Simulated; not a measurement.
# BaScTa: the cost of one run

Program: an electronic-structure code. Level of theory: DFT PBE, scalar-relativistic, plane waves, PAW. These are calculated values, not measurements.

**1. The starting structure**

It takes space group P3m1 (No. 156, trigonal). The conventional cell has a = 5.760 Å, b = 5.760 Å, c = 19.000 Å, α = 90.00°, β = 90.00°, γ = 120.00°. Around Ba (site symmetry 3m) lie 3 Sc at 4.03 Å and 3 Ta at 4.03 Å. Around Sc (site symmetry 3m) lie 3 Ba at 4.03 Å. Around Ta (site symmetry 3m) lie 3 Ba at 4.03 Å.

Structure file:

```cif
data_structure
_symmetry_space_group_name_H-M 'P3m1'
_symmetry_Int_Tables_number 156
_cell_length_a 5.7604
_cell_length_b 5.7604
_cell_length_c 19.0000
_cell_angle_alpha 90.000
_cell_angle_beta 90.000
_cell_angle_gamma 120.000
_cell_volume 546.00
loop_
_atom_site_label
_atom_site_type_symbol
_atom_site_symmetry_multiplicity
_atom_site_Wyckoff_symbol
_atom_site_fract_x
_atom_site_fract_y
_atom_site_fract_z
_atom_site_occupancy
Ba1 Ba 1 a 0.00000 0.00000 0.50000 1
Sc1 Sc 1 b 0.33333 0.66667 0.38058 1
Ta1 Ta 1 c 0.66667 0.33333 0.61942 1
```

The cell is invented: Janus sheet modelled on a layer of CdBr2, with Sc on the Br sites and Ba on the Cd sites. Lengths come from tabulated atomic sizes and are only a guess.

Only a and b are periodic; c spans vacuum, so the box's volume, pressure and space group aren't properties of the sheet.

**2. The guess as it stands, on a coarse mesh**

input.yaml

```yaml
crystal:
  lattice:
    - [5.76041667, 0.0, 0.0]
    - [-2.88020833, 4.98866667, 0.0]
    - [0.0, 0.0, 19.0]
  atoms:
    - { symbol: Ba, position: [0.0, 0.0, 0.5] }
    - { symbol: Sc, position: [0.33333333, 0.66666667, 0.38058303] }
    - { symbol: Ta, position: [0.66666667, 0.33333333, 0.61941697] }
  periodic: [true, true, false]
basis:
  ecutwfc: 420
kpoints:
  mp_grid: { grid: [3, 3, 1] }
hamiltonian:
  xc: pbe
scf:
  occupations: { method: gaussian, width: 0.1 }
  lower_state_search: "off"
output:
  forces: true
  stress: true
  eigenvalues: true
```

Run with:

```
> dft run input.yaml --threads 1 --pin off --max-ram 2560MiB --backend cpu --events-out ev --progress --plain --runs-dir out
```

Q: Estimate wall time and peak memory on 1 thread of Arm Neoverse N1, shared host.

About 40 s, with a peak of 0.78 GiB.
